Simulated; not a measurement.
# Hf2Be3Cl: what a guessed cell relaxes into, part 2 of 3

The task: take a trial cell of Hf2Be3Cl to zero force and stress.

DFT PBE, scalar-relativistic, plane waves, PAW. The steps go on from the part before.

## 3. A loose first relaxation

File input.yaml:

```yaml
crystal:
  lattice:
    - [5.67048647, 0.0, 0.0]
    - [-2.83524324, 4.91078534, 0.0]
    - [0.0, 0.0, 3.10612639]
  atoms:
    - { symbol: Hf, position: [0.33333333, 0.66666667, 0.0] }
    - { symbol: Hf, position: [0.66666667, 0.33333333, 0.0] }
    - { symbol: Be, position: [0.5, 0.0, 0.5] }
    - { symbol: Be, position: [0.5, 0.5, 0.5] }
    - { symbol: Be, position: [0.0, 0.5, 0.5] }
    - { symbol: Cl, position: [0.0, 0.0, 0.0] }
basis:
  ecutwfc: 420
kpoints:
  mp_grid: { grid: [6, 6, 6] }
hamiltonian:
  xc: pbe
scf:
  occupations: { method: gaussian, width: 0.1 }
  lower_state_search: "off"
output:
  forces: true
  stress: true
  eigenvalues: true
relax:
  adjacent_minimum: "off"
  f_tol: 0.04
  max_steps: 70
  cell: { stress_tol: 0.4 }
```

On the command line:

```console
$ dft run input.yaml --threads 1 --pin off --max-ram 2048MiB --backend cpu --events-out ev --progress --plain --runs-dir out
```

Standard output:

```text
Warning: RAYON_NUM_THREADS=1 ignored (pool sized by the plan → 1); use --threads N
Engine: dft, x86_64-unknown-linux-gnu
Pseudopotentials: kind: paw
Pseudopotential: Hf, paw, valence charge 26, recommended cutoff 420 eV (normal), Hf.paw
Pseudopotential: Be, paw, valence charge 2, recommended cutoff 420 eV (normal), Be.paw
Pseudopotential: Cl, paw, valence charge 7, recommended cutoff 420 eV (normal), Cl.paw
Functional definition: PBE
  parameter kappa = 0.804
  parameter beta = 0.06672455060314922
  exchange = pbe_x(kappa = kappa, mu = beta*pi^2/3)
  correlation = pbe_c(beta = beta)
Crystal: 6 atoms, lattice volume = 86.495 Å³
Basis set: ecut = 420 eV, 1715 PW (Γ), exchange–correlation on 80×80×48 points (8 copies of the dense FFT grid, shifted against one another)
Bands: 39, of which v1, the nominal top of the filled ones, is band 33 counted from 1 (32 counted from 0)
Symmetry: 24 space group operations
Space group: P6/mmm (ITA 191), of the structure as read, at distance tolerance 4.4e-5 Å
k-points: 28 of 216
Non-local potential: Hf, projectors of the file, l = 0: 3, l = 1: 2, l = 2: 2, l = 3: 3
Non-local potential: Be, projectors of the file, l = 0: 2, l = 1: 2, l = 2: 1
Non-local potential: Cl, projectors of the file, l = 0: 2, l = 1: 2, l = 2: 2
PAW form: soft (Blöchl's): semilocal exchange-correlation on the pseudo side does not see the compensation charge
PAW one-centre angular grid: Hf, 590 points (default); XC on 64 Gauss nodes
PAW one-centre angular grid: Be, 110 points (default); XC on 64 Gauss nodes
PAW one-centre angular grid: Cl, 110 points (default); XC on 64 Gauss nodes
Initial density: superposition of atomic densities (neutral atoms: chi_scale 0, normalization atom), corrected by the library's trained network
Initial wavefunctions: pseudopotential atomic-orbital guess
Functional: x = pbe(κ = 0.804, μ = 0.2195149727645171), c = pbe(β = 0.06672455060314922)
SCF iter   1: F=—  HF=-32792.339585 eV  |F-HF|=—  |Δ(HF+E_count)|=         —  Δρ=1.03e-2  dr2=3.04e-1  ethr=1.77e-3  ⟨swp⟩=5.7  Hψ=3987  notcnv=0
preconditioner: auto → Kerker (q_TF=auto, 2.601 Å⁻¹)  [metal: Δε(μ)=0.014 eV  Ē_g=14.306 eV  σ=0.100 eV  W_gap=0.08  n_scr=32 (ndim 8)  ℏωp=31.2 eV  f_vac=0.000  D(μ)=6.94/eV (n_scr^D=68)]
SCF iter   2: F=—  HF=-32792.293314 eV  |F-HF|=—  |Δ(HF+E_count)|=   4.63e-2  Δρ=5.55e-3  dr2=1.01e-1  ethr=4.68e-4  ⟨swp⟩=1.0  Hψ=1316  notcnv=0
SCF iter   3: F=—  HF=-32792.271219 eV  |F-HF|=—  |Δ(HF+E_count)|=   2.21e-2  Δρ=2.12e-3  dr2=1.06e-2  ethr=1.55e-4  ⟨swp⟩=2.8  Hψ=1661  notcnv=0
SCF iter   4: F=—  HF=-32792.268521 eV  |F-HF|=—  |Δ(HF+E_count)|=   2.70e-3  Δρ=1.52e-3  dr2=2.78e-3  ethr=1.63e-5  ⟨swp⟩=2.0  Hψ=2059  notcnv=0  defer=14
SCF iter   5: F=—  HF=-32792.267415 eV  |F-HF|=—  |Δ(HF+E_count)|=   1.11e-3  Δρ=5.12e-4  dr2=3.92e-4  ethr=4.28e-6  ⟨swp⟩=2.0  Hψ=1759  notcnv=0  defer=18
SCF iter   6: F=—  HF=-32792.267400 eV  |F-HF|=—  |Δ(HF+E_count)|=   1.54e-5  Δρ=1.28e-4  dr2=2.12e-5  ethr=6.03e-7  ⟨swp⟩=2.0  Hψ=1764  notcnv=0  defer=20
SCF iter   7: F=—  HF=-32792.267315 eV  |F-HF|=—  |Δ(HF+E_count)|=   8.49e-5  Δρ=3.70e-5  dr2=2.29e-6  ethr=3.26e-8  ⟨swp⟩=2.1  Hψ=1983  notcnv=0  defer=24
SCF iter   8: F=—  HF=-32792.267315 eV  |F-HF|=—  |Δ(HF+E_count)|=   2.47e-7  Δρ=1.38e-5  dr2=1.96e-7  ethr=3.52e-9  ⟨swp⟩=2.0  Hψ=1965  notcnv=0  defer=24
SCF iter   9: F=-32792.267315 eV  HF=-32792.267315 eV  |F-HF|=1.94e-9  |Δ(HF+E_count)|=   3.99e-8  Δρ=3.42e-6  dr2=1.26e-8  ethr=1.54e-10  ⟨swp⟩=8.1  Hψ=4708  notcnv=0
SCF 1 converged in 9 iterations: F = -32792.267315 eV  dr2 = 1.26e-8
relax step   1: F+E_penalty+E_count = -32792.26731528 eV  Δ(F+E_penalty+E_count) = +0.000e0 eV  max|allowed force component| = 1.110e-16 eV/Å  Δτ_max = 0.0000 Å  P = +35.313 GPa  Ω = 86.495 Å³  (9 SCF iters, dr2 threshold 1.00e-7 eV, accepted)
Crystal: 6 atoms, lattice volume = 94.632 Å³
Basis set: ecut = 420 eV, 1835 PW (Γ), exchange–correlation on 80×80×48 points (8 copies of the dense FFT grid, shifted against one another)
Initial density: handed on by an earlier stage of this run
Initial wavefunctions: those handed on with the density
iter 1 solved again at ethr=1.58e-3 eV; its pass at ethr=3.10e-3 eV (dr2=1.03e0 eV) is discarded
SCF iter   1: F=—  HF=-32794.254576 eV  |F-HF|=—  |Δ(HF+E_count)|=         —  Δρ=1.68e-2  dr2=1.03e0  ethr=1.58e-3  ⟨swp⟩=1.0  Hψ=5146  notcnv=0
preconditioner: auto → Kerker (q_TF=auto, 2.563 Å⁻¹)  [metal: Δε(μ)=0.028 eV  Ē_g=14.347 eV  σ=0.100 eV  W_gap=0.15  n_scr=32 (ndim 8)  ℏωp=29.8 eV  f_vac=0.000  D(μ)=5.64/eV (n_scr^D=56)]
SCF iter   2: F=—  HF=-32794.087393 eV  |F-HF|=—  |Δ(HF+E_count)|=   1.67e-1  Δρ=8.91e-3  dr2=3.80e-1  ethr=1.58e-3  ⟨swp⟩=2.0  Hψ=1203  notcnv=0
SCF iter   3: F=—  HF=-32793.996185 eV  |F-HF|=—  |Δ(HF+E_count)|=   9.12e-2  Δρ=3.86e-3  dr2=3.75e-2  ethr=5.84e-4  ⟨swp⟩=2.0  Hψ=1528  notcnv=0  defer=24
SCF iter   4: F=—  HF=-32793.996957 eV  |F-HF|=—  |Δ(HF+E_count)|=   7.72e-4  Δρ=3.18e-3  dr2=1.80e-2  ethr=5.77e-5  ⟨swp⟩=2.0  Hψ=1970  notcnv=0  defer=24
SCF iter   5: F=—  HF=-32793.979616 eV  |F-HF|=—  |Δ(HF+E_count)|=   1.73e-2  Δρ=9.47e-4  dr2=1.14e-3  ethr=2.77e-5  ⟨swp⟩=2.0  Hψ=1970  notcnv=0  defer=24
SCF iter   6: F=—  HF=-32793.979335 eV  |F-HF|=—  |Δ(HF+E_count)|=   2.81e-4  Δρ=2.92e-4  dr2=9.48e-5  ethr=1.75e-6  ⟨swp⟩=2.0  Hψ=1966  notcnv=0  defer=24
SCF iter   7: F=—  HF=-32793.979291 eV  |F-HF|=—  |Δ(HF+E_count)|=   4.33e-5  Δρ=1.04e-4  dr2=1.43e-5  ethr=1.46e-7  ⟨swp⟩=2.0  Hψ=1977  notcnv=0  defer=26
SCF iter   8: F=—  HF=-32793.979281 eV  |F-HF|=—  |Δ(HF+E_count)|=   1.06e-5  Δρ=3.81e-5  dr2=1.54e-6  ethr=2.20e-8  ⟨swp⟩=2.0  Hψ=1929  notcnv=0  defer=28
SCF iter   9: F=—  HF=-32793.979280 eV  |F-HF|=—  |Δ(HF+E_count)|=   1.08e-6  Δρ=7.94e-6  dr2=6.72e-8  ethr=9.23e-10  ⟨swp⟩=9.0  Hψ=5606  notcnv=0
SCF iter  10: F=-32793.979280 eV  HF=-32793.979280 eV  |F-HF|=1.88e-8  |Δ(HF+E_count)|=   1.14e-7  Δρ=3.22e-6  dr2=1.47e-8  ethr=1.03e-10  ⟨swp⟩=4.0  Hψ=3860  notcnv=0
SCF 2 converged in 10 iterations: F = -32793.979280 eV  dr2 = 1.47e-8
relax step   2: F+E_penalty+E_count = -32793.97927961 eV  Δ(F+E_penalty+E_count) = -1.712e0 eV  max|allowed force component| = 4.626e-17 eV/Å  Δτ_max = 0.0000 Å  P = +22.003 GPa  Ω = 94.632 Å³  energy of the carried Pulay correction = -2.207e-3 eV  (10 SCF iters, dr2 threshold 6.00e-7 eV, accepted)
Crystal: 6 atoms, lattice volume = 101.191 Å³
Basis set: ecut = 420 eV, 1955 PW (Γ), exchange–correlation on 80×80×48 points (8 copies of the dense FFT grid, shifted against one another)
iter 1 solved again at ethr=7.91e-4 eV; its pass at ethr=3.10e-3 eV (dr2=5.14e-1 eV) is discarded
SCF iter   1: F=—  HF=-32795.160701 eV  |F-HF|=—  |Δ(HF+E_count)|=         —  Δρ=1.17e-2  dr2=5.17e-1  ethr=7.91e-4  ⟨swp⟩=1.0  Hψ=5133  notcnv=0
preconditioner: auto → Kerker (q_TF=auto, 2.534 Å⁻¹)  [metal: Δε(μ)=0.013 eV  Ē_g=10.096 eV  σ=0.100 eV  W_gap=0.07  n_scr=32 (ndim 8)  ℏωp=25.8 eV  f_vac=0.000  D(μ)=4.83/eV (n_scr^D=44)]
SCF iter   2: F=—  HF=-32795.077466 eV  |F-HF|=—  |Δ(HF+E_count)|=   8.32e-2  Δρ=6.10e-3  dr2=1.88e-1  ethr=7.91e-4  ⟨swp⟩=1.7  Hψ=1135  notcnv=0
SCF iter   3: F=—  HF=-32795.057963 eV  |F-HF|=—  |Δ(HF+E_count)|=   1.95e-2  Δρ=4.03e-3  dr2=3.27e-2  ethr=2.90e-4  ⟨swp⟩=2.0  Hψ=2116  notcnv=0  defer=24
SCF iter   4: F=—  HF=-32795.024644 eV  |F-HF|=—  |Δ(HF+E_count)|=   3.33e-2  Δρ=2.58e-3  dr2=1.60e-2  ethr=5.03e-5  ⟨swp⟩=2.2  Hψ=1775  notcnv=0  defer=24
SCF iter   5: F=—  HF=-32795.023421 eV  |F-HF|=—  |Δ(HF+E_count)|=   1.22e-3  Δρ=1.89e-3  dr2=2.89e-3  ethr=2.46e-5  ⟨swp⟩=2.0  Hψ=1976  notcnv=0  defer=24
SCF iter   6: F=—  HF=-32795.018551 eV  |F-HF|=—  |Δ(HF+E_count)|=   4.87e-3  Δρ=3.80e-4  dr2=1.92e-4  ethr=4.44e-6  ⟨swp⟩=2.0  Hψ=1976  notcnv=0  defer=24
SCF iter   7: F=—  HF=-32795.018630 eV  |F-HF|=—  |Δ(HF+E_count)|=   7.92e-5  Δρ=2.94e-4  dr2=8.00e-5  ethr=2.96e-7  ⟨swp⟩=2.0  Hψ=1893  notcnv=0  defer=24
SCF iter   8: F=—  HF=-32795.018645 eV  |F-HF|=—  |Δ(HF+E_count)|=   1.58e-5  Δρ=1.12e-4  dr2=1.12e-5  ethr=1.23e-7  ⟨swp⟩=2.0  Hψ=1704  notcnv=0  defer=24
SCF iter   9: F=—  HF=-32795.018632 eV  |F-HF|=—  |Δ(HF+E_count)|=   1.36e-5  Δρ=3.49e-5  dr2=1.12e-6  ethr=1.72e-8  ⟨swp⟩=2.0  Hψ=1979  notcnv=0  defer=24
SCF iter  10: F=-32795.018631 eV  HF=-32795.018631 eV  |F-HF|=1.66e-8  |Δ(HF+E_count)|=   3.64e-7  Δρ=4.91e-6  dr2=3.09e-8  ethr=9.23e-10  ⟨swp⟩=8.5  Hψ=4922  notcnv=0
SCF 3 converged in 10 iterations: F = -32795.018631 eV  dr2 = 3.09e-8
relax step   3: F+E_penalty+E_count = -32795.01863146 eV  Δ(F+E_penalty+E_count) = -1.039e0 eV  max|allowed force component| = 1.542e-17 eV/Å  Δτ_max = 0.0000 Å  P = +13.271 GPa  Ω = 101.191 Å³  energy of the carried Pulay correction = -3.883e-3 eV  (10 SCF iters, dr2 threshold 6.00e-7 eV, accepted)
[... from here on, the SCF cycles and remarks between the steps are left out ...]
relax step   4: F+E_penalty+E_count = -32795.69432159 eV  Δ(F+E_penalty+E_count) = -6.757e-1 eV  max|allowed force component| = 6.476e-17 eV/Å  Δτ_max = 0.0000 Å  P = +7.375 GPa  Ω = 106.342 Å³  energy of the carried Pulay correction = -5.159e-3 eV  (9 SCF iters, dr2 threshold 6.00e-7 eV, accepted)
relax step   5: F+E_penalty+E_count = -32796.21141181 eV  Δ(F+E_penalty+E_count) = -5.171e-1 eV  max|allowed force component| = 2.776e-17 eV/Å  Δτ_max = 0.0000 Å  P = +4.861 GPa  Ω = 107.135 Å³  energy of the carried Pulay correction = -5.477e-3 eV  (7 SCF iters, dr2 threshold 6.00e-7 eV, accepted)
relax step   6: F+E_penalty+E_count = -32796.63823904 eV  Δ(F+E_penalty+E_count) = -4.268e-1 eV  max|allowed force component| = 2.776e-17 eV/Å  Δτ_max = 0.0000 Å  P = +2.060 GPa  Ω = 108.086 Å³  energy of the carried Pulay correction = -5.824e-3 eV  (7 SCF iters, dr2 threshold 6.00e-7 eV, accepted)
relax step   7: F+E_penalty+E_count = -32797.04058399 eV  Δ(F+E_penalty+E_count) = -4.023e-1 eV  max|allowed force component| = 2.602e-17 eV/Å  Δτ_max = 0.0000 Å  P = +1.820 GPa  Ω = 104.694 Å³  energy of the carried Pulay correction = -5.246e-3 eV  (8 SCF iters, dr2 threshold 6.00e-7 eV, accepted)
relax step   8: F+E_penalty+E_count = -32797.27071537 eV  Δ(F+E_penalty+E_count) = -2.301e-1 eV  max|allowed force component| = 6.939e-18 eV/Å  Δτ_max = 0.0000 Å  P = +0.996 GPa  Ω = 102.384 Å³  energy of the carried Pulay correction = -4.881e-3 eV  (8 SCF iters, dr2 threshold 6.00e-7 eV, accepted)
relax step   9: F+E_penalty+E_count = -32797.31886744 eV  Δ(F+E_penalty+E_count) = -4.815e-2 eV  max|allowed force component| = 2.467e-17 eV/Å  Δτ_max = 0.0000 Å  P = -0.420 GPa  Ω = 100.775 Å³  energy of the carried Pulay correction = -4.654e-3 eV  (7 SCF iters, dr2 threshold 6.00e-7 eV, accepted)
relax step  10: F+E_penalty+E_count = -32797.32438355 eV  Δ(F+E_penalty+E_count) = -5.516e-3 eV  max|allowed force component| = 9.252e-18 eV/Å  Δτ_max = 0.0000 Å  P = +0.018 GPa  Ω = 101.043 Å³  energy of the carried Pulay correction = -4.683e-3 eV  (6 SCF iters, dr2 threshold 6.00e-7 eV, accepted)
relax step  11: F+E_penalty+E_count = -32797.63729210 eV  Δ(F+E_penalty+E_count) = -3.129e-1 eV  max|allowed force component| = 2.698e-17 eV/Å  Δτ_max = 0.0000 Å  P = +3.205 GPa  Ω = 101.043 Å³  stress off target by 8.60e0 GPa  SCF on the basis re-selected at this cell (its energy is not comparable with the rows above)  (8 SCF iters)
relax step  12: F+E_penalty+E_count = -32797.75397378 eV  Δ(F+E_penalty+E_count) = -1.167e-1 eV  max|allowed force component| = 1.850e-17 eV/Å  Δτ_max = 0.0000 Å  P = +1.285 GPa  Ω = 102.419 Å³  energy of the carried Pulay correction = -2.937e-4 eV  (8 SCF iters, dr2 threshold 6.00e-7 eV, accepted)
relax step  13: F+E_penalty+E_count = -32797.79249865 eV  Δ(F+E_penalty+E_count) = -3.852e-2 eV  max|allowed force component| = 4.742e-17 eV/Å  Δτ_max = 0.0000 Å  P = +0.561 GPa  Ω = 102.223 Å³  energy of the carried Pulay correction = -3.300e-4 eV  (6 SCF iters, dr2 threshold 6.00e-7 eV, accepted)
relax step  14: F+E_penalty+E_count = -32797.79348988 eV  Δ(F+E_penalty+E_count) = -9.912e-4 eV  max|allowed force component| = 1.118e-17 eV/Å  Δτ_max = 0.0000 Å  P = -0.229 GPa  Ω = 103.363 Å³  energy of the carried Pulay correction = -5.332e-4 eV  (7 SCF iters, dr2 threshold 6.00e-7 eV, accepted)
Basis set: ecut = 420 eV, 2049 PW (Γ), exchange–correlation on 72×72×64 points (8 copies of the dense FFT grid, shifted against one another)
iter 1 solved again at ethr=7.79e-7 eV; its pass at ethr=3.10e-3 eV (dr2=5.06e-4 eV) is discarded
SCF iter   1: F=—  HF=-32797.794345 eV  |F-HF|=—  |Δ(HF+E_count)|=         —  Δρ=7.02e-5  dr2=6.88e-7  ethr=7.79e-7  ⟨swp⟩=3.0  Hψ=6360  notcnv=0
eigensolver tolerance schedule: the retry pair's looser diagonalisation over-reported the residual by 735.18 of it (diagonalisation noise at 0.23 of the residual, at the tolerance the schedule requests for it); recorded, not acted on — ethr = c·dr2/N_el stays at c = 1.0e-1
preconditioner: auto → LDOS  [metal: Δε(μ)=0.023 eV  Ē_g=10.444 eV  σ=0.100 eV  W_gap=0.13  n_scr=26 (ndim 8)  ℏωp=25.6 eV  f_vac=0.019  D(μ)=9.50/eV (n_scr^D=130)  β→1.0]
SCF iter   2: F=—  HF=-32797.794392 eV  |F-HF|=—  |Δ(HF+E_count)|=   4.68e-5  Δρ=6.35e-6  dr2=1.40e-8  ethr=1.06e-9  ⟨swp⟩=2.5  Hψ=2121  notcnv=0
SCF iter   3: F=-32797.794392 eV  HF=-32797.794392 eV  |F-HF|=3.43e-9  |Δ(HF+E_count)|=   1.45e-8  Δρ=2.58e-6  dr2=2.73e-9  ethr=5.91e-12  ⟨swp⟩=6.8  Hψ=5064  notcnv=0
SCF 15 converged in 3 iterations: F = -32797.794392 eV  dr2 = 2.73e-9
relax step  15: F+E_penalty+E_count = -32797.79439230 eV  Δ(F+E_penalty+E_count) = -9.024e-4 eV  max|allowed force component| = 3.547e-17 eV/Å  Δτ_max = 0.0000 Å  P = -0.225 GPa  Ω = 103.363 Å³  stress off target by 2.43e-1 GPa  SCF on the basis re-selected at this cell (its energy is not comparable with the rows above)  (3 SCF iters)
basis re-selected at this cell: Δ(F+E_penalty+E_count) = -9.024e-4 eV, ΔP = +0.004 GPa vs the last step (what re-selecting the basis moved, of the pressure what is left beyond the Pulay correction that the steps carried, after the strain that the cell walked since its last selection, with what the two solves' SCF thresholds leave and, on support functions, any second-order correction that the steps lacked; it is no measure of the basis error at this ecutwfc). The dense FFT grid was sized anew with the basis: this SCF ran on 36×36×32 points, the steps before it on 36×36×30, so part of this shift can come from that change (see relax.cell in the input reference). This SCF's stress stands 2.43e-1 GPa from its target on what of the cell is left free (relax.cell.stress_tol is 4.00e-1 GPa) and its largest allowed force component is 3.55e-17 eV/Å (relax.f_tol is 4.00e-2 eV/Å): within both
SCF converged after 3 iterations
Free energy (F): -32797.794392 eV
Harris-Foulkes:  -32797.794392 eV  (|F-HF|=3.43e-9)
Internal energy: -32797.746869 eV  (E = F + TS)
E sigma→0 (E₀):  -32797.770631 eV
Entropy (-TS):   -0.047524 eV (-7.921 meV/atom)
Fermi energy:    10.972693 eV
--- Per-component energies (eV) ---
  E_band       = -304.586761
  E_kinetic    = 1062.904627
  E_local      = -14672.095333  (includes V_loc(G=0)·N_el)
  E_nonlocal   = -2444.726247
  E_hartree    = 6808.584755
  E_xc         = -761.782474
  E_vxc        = -710.617337  (∫ρ·V_xc dr)
  E_paw        = -14693.418180  (= ΣΔE_a)
  E_vpaw       = 2842.779636  (= ΣTr[D̂ρ^β])
  E_aug_tail   = 0.000088  (compensation charges beyond the density's cutoff)
  E_ewald      = -8097.214105
  E_smearing   = -0.047524  (= −TS)
  E_closure    = -0.000000  (closes the sum)
  Σ components = -32797.794392   (vs F -32797.794392, Δ=0.00e0)
--- Forces (eV/Å), atoms counted from 1 ---
  atom   1  Hf     0.00000000     0.00000000     0.00000000
  atom   2  Hf    -0.00000000    -0.00000000     0.00000000
  atom   3  Be     0.00000000    -0.00000000     0.00000000
  atom   4  Be    -0.00000000    -0.00000000     0.00000000
  atom   5  Be     0.00000000     0.00000000     0.00000000
  atom   6  Cl     0.00000000    -0.00000000     0.00000000
  max |Σ_I F_I| component: 9.25e-18 eV/Å
--- Stress (GPa, compression-positive) ---
       -0.242865       0.000000       0.000000
        0.000000      -0.242865       0.000000
        0.000000       0.000000      -0.190738
  P = ⅓ Tr σ = -0.2255 GPa (-2.255 kbar)
--- Band table (eV; the first three rows and the last of 28) ---
  k-point 0: bands = ["-50.5300", "-50.4556", "-19.4766", "-19.4766", "-19.2363", "-19.0902", "-18.9472", "-18.9472", "-5.5424", "-0.5099", "-0.5062", "-0.4970", "-0.4920", "-0.4920", "-0.4704", "-0.4704", "-0.4666", "-0.4666", "-0.4643", "-0.4553", "-0.4553", "-0.4315", "-0.4308", "4.6708", "5.2935", "5.2935", "6.6759", "8.0121", "10.2582", "10.3938", "10.3938", "10.8446", "10.8446", "11.9061", "12.5147", "12.5147", "13.7629", "13.7629", "14.4273"]
  k-point 1: bands = ["-50.5300", "-50.4556", "-19.4766", "-19.4766", "-19.2386", "-19.0928", "-18.9470", "-18.9470", "-5.5344", "-0.5098", "-0.5062", "-0.4976", "-0.4917", "-0.4917", "-0.4703", "-0.4703", "-0.4662", "-0.4662", "-0.4654", "-0.4554", "-0.4554", "-0.4315", "-0.4308", "4.7854", "5.3278", "5.3278", "6.6897", "8.3165", "9.8862", "10.0877", "10.0877", "11.0855", "11.0855", "11.7765", "11.7765", "11.7990", "14.5292", "14.5292", "14.7269"]
  k-point 2: bands = ["-50.5300", "-50.4556", "-19.4766", "-19.4766", "-19.2431", "-19.0981", "-18.9467", "-18.9467", "-5.5184", "-0.5097", "-0.5061", "-0.4989", "-0.4911", "-0.4911", "-0.4702", "-0.4702", "-0.4676", "-0.4653", "-0.4653", "-0.4558", "-0.4558", "-0.4315", "-0.4308", "4.9882", "5.4002", "5.4002", "6.9186", "8.9543", "9.1192", "9.7457", "9.7457", "10.9931", "10.9931", "11.2971", "11.2971", "11.6993", "14.6006", "15.1220", "15.1220"]
  k-point 27: bands = ["-50.4929", "-50.4929", "-19.5497", "-19.2163", "-19.2163", "-19.1733", "-19.1733", "-18.8732", "-5.3977", "-0.4921", "-0.4908", "-0.4908", "-0.4901", "-0.4901", "-0.4831", "-0.4741", "-0.4741", "-0.4595", "-0.4587", "-0.4587", "-0.4559", "-0.4559", "-0.4421", "5.2125", "5.2125", "5.6615", "7.1867", "7.1867", "9.4520", "9.4520", "9.6712", "10.6132", "11.5406", "11.5406", "12.2005", "12.2005", "13.5933", "14.2926", "14.4132"]
--- Relaxed structure (13 steps of the walk, 13 accepted, 2 SCFs on fresh bases) ---
  F+E_penalty+E_count = -32797.79439230 eV   max|allowed force component| = 3.547e-17 eV/Å   (the final SCF, on the basis selected at the relaxed cell)
  cell:  # Å, volume = 103.3632 Å³
    - [5.119469287636148, 2.60623750053475e-9, 0.0]
    - [-2.559734646075142, 4.4335904556840084, 0.0]
    - [0.0, 0.0, 4.553919084848087]
  atoms:
    - { symbol: Hf, position: [0.33333333333333337, 0.6666666666666667, 0.0] }
    - { symbol: Hf, position: [0.6666666666666667, 0.33333333333333337, 0.0] }
    - { symbol: Be, position: [0.5000000000000001, 0.0, 0.5000000000000001] }
    - { symbol: Be, position: [0.5000000000000001, 0.5000000000000001, 0.5000000000000001] }
    - { symbol: Be, position: [0.0, 0.5000000000000001, 0.5000000000000001] }
    - { symbol: Cl, position: [-7.120202193814811e-36, -2.1787983118941278e-35, 0.0] }
```

Wall time 49 s (1 thread of Intel Xeon 6975P-C (Granite Rapids), shared host); peak memory 0.46 GiB.

Step by step:

| step | energy from step 1 (eV/cell) | largest force component (eV/Å) | pressure (GPa) | volume (Å³) |
| --- | --- | --- | --- | --- |
| 1 | 0.0000 | 0.0000 | 35.31 | 86.49 |
| 2 | -1.7120 | 0.0000 | 22.00 | 94.63 |
| 3 | -2.7513 | 0.0000 | 13.27 | 101.19 |
| 4 | -3.4270 | 0.0000 | 7.37 | 106.34 |
| 5 | -3.9441 | 0.0000 | 4.86 | 107.13 |
| 6 | -4.3709 | 0.0000 | 2.06 | 108.09 |
| 7 | -4.7733 | 0.0000 | 1.82 | 104.69 |
| 8 | -5.0034 | 0.0000 | 1.00 | 102.38 |
| 9 | -5.0516 | 0.0000 | -0.42 | 100.77 |
| 10 | -5.0571 | 0.0000 | 0.02 | 101.04 |
| 11 | -5.3700 | 0.0000 | 3.21 | 101.04 |
| 12 | -5.4867 | 0.0000 | 1.28 | 102.42 |
| 13 | -5.5252 | 0.0000 | 0.56 | 102.22 |
| 14 | -5.5262 | 0.0000 | -0.23 | 103.36 |
| 15 | -5.5271 | 0.0000 | -0.23 | 103.36 |

Step 1 is the start. Steps 11, 15 each repeat the geometry before them on a plane-wave basis chosen anew, so the energy can jump there without any move.

|  | before | after | change |
| --- | --- | --- | --- |
| a (Å) | 5.670 | 5.119 | -9.7 % |
| b (Å) | 5.670 | 5.119 | -9.7 % |
| c (Å) | 3.106 | 4.554 | +46.6 % |
| volume (Å³/atom) | 14.42 | 17.23 | +19.5 % |
| shortest distance (Å) | 2.256 | 2.560 | +13.4 % |
| space group (0.01 Å) | P6/mmm | P6/mmm | same |

Forces and stress were held to the start's 24 operations: a distortion of lower symmetry was not tested.

(Part 2 of 3 ends here.)
